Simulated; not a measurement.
# LiRu: a trial structure relaxed, part 2 of 2

Where does this trial cell of LiRu go when cell and atoms are let free?

DFT PBE, scalar-relativistic, plane waves, PAW. The steps go on from the part before.

## 4. Relaxation on the finer mesh

The end of the coarse run is made exact in the group found at a tolerance of 0.06 Å and reduced to its primitive cell.

input.yaml

```yaml
crystal:
  lattice:
    - [3.4683775235, 0.0, 0.0]
    - [0.0, 3.4683775235, 0.0]
    - [0.0, 0.0, 2.3521166823]
  atoms:
    - { symbol: Li, position: [0.5, 0.5, 0.0] }
    - { symbol: Ru, position: [0.0, 0.0, 0.0] }
basis:
  ecutwfc: 420
kpoints:
  mp_grid: { grid: [16, 16, 24] }
hamiltonian:
  xc: pbe
scf:
  occupations: { method: gaussian, width: 0.1 }
output:
  forces: true
  stress: true
  eigenvalues: true
relax:
  adjacent_minimum: "off"
  f_tol: 0.01
  max_steps: 80
  cell: { stress_tol: 0.05 }
```

Started as:

```
> dft run input.yaml --threads 1 --pin off --max-ram 2048MiB --backend cpu --events-out ev --progress --plain --runs-dir out
```

Output (excerpt; [...] marks lines left out):

```text
Warning: RAYON_NUM_THREADS=1 ignored (pool sized by the plan → 1); use --threads N
[...]
Pseudopotentials: kind: paw
Pseudopotential: Li, paw, valence charge 3, recommended cutoff 420 eV (normal), Li.paw
Pseudopotential: Ru, paw, valence charge 16, recommended cutoff 420 eV (normal), Ru.paw
Functional definition: PBE
[...]
Crystal: 2 atoms, lattice volume = 28.295 Å³
Basis set: ecut = 420 eV, 523 PW (Γ), exchange–correlation on 48×48×32 points (8 copies of the dense FFT grid, shifted against one another)
Bands: 14, of which v1, the nominal top of the filled ones, is band 10 counted from 1 (9 counted from 0)
Symmetry: 16 space group operations
Space group: P4/mmm (ITA 123), of the structure as read, at distance tolerance 3.0e-5 Å
k-points: 585 of 6144
[...]
SCF iter   1: F=—  HF=-6081.863896 eV  |F-HF|=—  |Δ(HF+E_count)|=         —  Δρ=1.37e-2  dr2=1.71e-2  ethr=1.77e-3  ⟨swp⟩=5.1  Hψ=42400  notcnv=0
[...]
  atom   2  Ru    -0.00000000     0.00000000    -0.00000000
[...]
--- Stress (GPa, compression-positive) ---
        0.034166       0.000000      -0.000000
        0.000000       0.034166       0.000000
       -0.000000       0.000000       0.039450
  P = ⅓ Tr σ = 0.0359 GPa (0.359 kbar)
--- Band table (eV; the first three rows and the last of 585) ---
  k-point 0: bands = ["-60.5861", "-33.3843", "-30.3720", "-30.3720", "-30.0474", "6.2576", "7.3257", "8.9192", "10.8844", "13.3781", "13.3781", "16.8470", "16.8470", "24.3847"]
[...]
--- Relaxed structure (3 steps of the walk, 3 accepted, 1 SCFs on fresh bases) ---
  F+E_penalty+E_count = -6081.86288106 eV   max|allowed force component| = 1.035e-30 eV/Å   (the final SCF, on the basis selected at the relaxed cell)
  cell:  # Å, volume = 28.1540 Å³
    - [3.4513124856278337, -1.0960566221015028e-34, 0.0]
    - [-1.0960566221015028e-34, 3.4513124856278337, 0.0]
    - [0.0, 0.0, 2.3635851851579317]
  atoms:
    - { symbol: Li, position: [0.5, 0.5, 0.0] }
    - { symbol: Ru, position: [-2.2558358615983995e-35, 3.470516710151384e-36, 0.0] }
```

Run time: 2.1 min. Hardware: 1 thread of AMD EPYC, shared host; peak memory 0.64 GiB.

The steps of the relaxation:

| step | E - E(step 1) (eV/cell) | largest force component (eV/Å) | pressure (GPa) | volume (Å³) |
| --- | --- | --- | --- | --- |
| 1 | 0.0000 | 0.0000 | 0.13 | 28.30 |
| 2 | -0.0014 | 0.0000 | -0.11 | 28.23 |
| 3 | -0.0015 | 0.0000 | 0.04 | 28.15 |
| 4 | -0.0015 | 0.0000 | 0.04 | 28.15 |

Step 1 is the start. Step 4 repeats the geometry before it on a plane-wave basis chosen anew for that cell, so its energy need not be comparable with the rows above.

|  | before | after | change |
| --- | --- | --- | --- |
| a (Å) | 3.468 | 3.451 | -0.5 % |
| b (Å) | 3.468 | 3.451 | -0.5 % |
| c (Å) | 2.352 | 2.364 | +0.5 % |
| volume (Å³/atom) | 14.15 | 14.08 | -0.5 % |
| shortest distance (Å) | 2.352 | 2.364 | +0.5 % |
| space group (0.01 Å) | P4/mmm | P4/mmm | same |

Forces and stress were held to the start's 16 operations: a distortion of lower symmetry was not tested.

## 5. Variant: ecutrho_ratio 6

input.yaml, as its differences from that of step 4:

```diff
@@ -10,2 +10,3 @@
   ecutwfc: 420
+  ecutrho_ratio: 6
 kpoints:
@@ -18,4 +19,4 @@
   forces: true
+  eigenvalues: true
   stress: true
-  eigenvalues: true
 relax:
```

Started as:

```
> dft run input.yaml --threads 1 --pin off --max-ram 2048MiB --backend cpu --events-out ev --progress --plain --runs-dir out
```

Output (excerpt; [...] marks lines left out):

```text
Warning: RAYON_NUM_THREADS=1 ignored (pool sized by the plan → 1); use --threads N
[...]
[... 4 set-up lines as earlier in the session ...]
[...]
Crystal: 2 atoms, lattice volume = 28.295 Å³
Basis set: ecut = 420 eV, 523 PW (Γ), exchange–correlation on 60×60×40 points (8 copies of the dense FFT grid, shifted against one another)
Bands: 14, of which v1, the nominal top of the filled ones, is band 10 counted from 1 (9 counted from 0)
[... 2 set-up lines as earlier in the session ...]
k-points: 585 of 6144
[...]
SCF iter   1: F=—  HF=-6081.863883 eV  |F-HF|=—  |Δ(HF+E_count)|=         —  Δρ=1.37e-2  dr2=1.71e-2  ethr=1.77e-3  ⟨swp⟩=5.1  Hψ=42385  notcnv=0
[...]
  atom   1  Li    -0.00000000    -0.00000000     0.00000000
  atom   2  Ru    -0.00000000    -0.00000000     0.00000000
[...]
--- Stress (GPa, compression-positive) ---
        0.034167       0.000000       0.000000
        0.000000       0.034167       0.000000
        0.000000       0.000000       0.039452
  P = ⅓ Tr σ = 0.0359 GPa (0.359 kbar)
--- Band table (eV; the first three rows and the last of 585) ---
  k-point 0: bands = ["-60.5861", "-33.3843", "-30.3720", "-30.3720", "-30.0474", "6.2576", "7.3257", "8.9192", "10.8844", "13.3781", "13.3781", "16.8470", "16.8470", "24.3847"]
[...]
--- Relaxed structure (3 steps of the walk, 3 accepted, 1 SCFs on fresh bases) ---
  F+E_penalty+E_count = -6081.86287505 eV   max|allowed force component| = 2.958e-31 eV/Å   (the final SCF, on the basis selected at the relaxed cell)
  cell:  # Å, volume = 28.1540 Å³
    - [3.451312377967201, 2.740141555253757e-35, 0.0]
    - [0.0, 3.451312377967201, 0.0]
    - [0.0, 0.0, 2.3635853398795197]
  atoms:
    - { symbol: Li, position: [0.5, 0.5, 0.0] }
    - { symbol: Ru, position: [-6.724126125918306e-36, 6.941033420302767e-36, 0.0] }
```

Wall time 2.1 min (1 thread of AMD EPYC, shared host); peak memory 0.66 GiB.

```
    run     ending  energy change  pressure (GPa)  gap (eV)  force (eV/Å)  cycles     time
 step 4  converged              0             0.0      0.00          0.00       -  2.1 min
variant  converged   0.0 meV/atom             0.0      0.00          0.00       -  2.1 min
```

Changing the numerical grids hardly moves the energy: 0.0 meV/atom.

## 6. What came out

This closing draws on all 2 parts. Changes of volume or cell count from the first structure of part 1.

```
                              quantity                                                                      value
symmetry at the end (tolerance 0.05 Å)                                               space group P4/mmm (No. 123)
                     conventional cell  a = 3.451 Å, b = 3.451 Å, c = 2.364 Å, α = 90.00°, β = 90.00°, γ = 90.00°
                                volume                                                              14.08 Å³/atom
              energy over the elements                                                              +0.76 eV/atom
                       gap on the mesh                                                               none (metal)
```

The symmetry goes from space group Cmmm (No. 65) to space group P4/mmm (No. 123), and the volume per atom grows by 11.6 % from the first guess. The formation energy is positive, so the separate elements lie lower. No finished test with a distortion of lower symmetry is shown, so the end may be a saddle point.
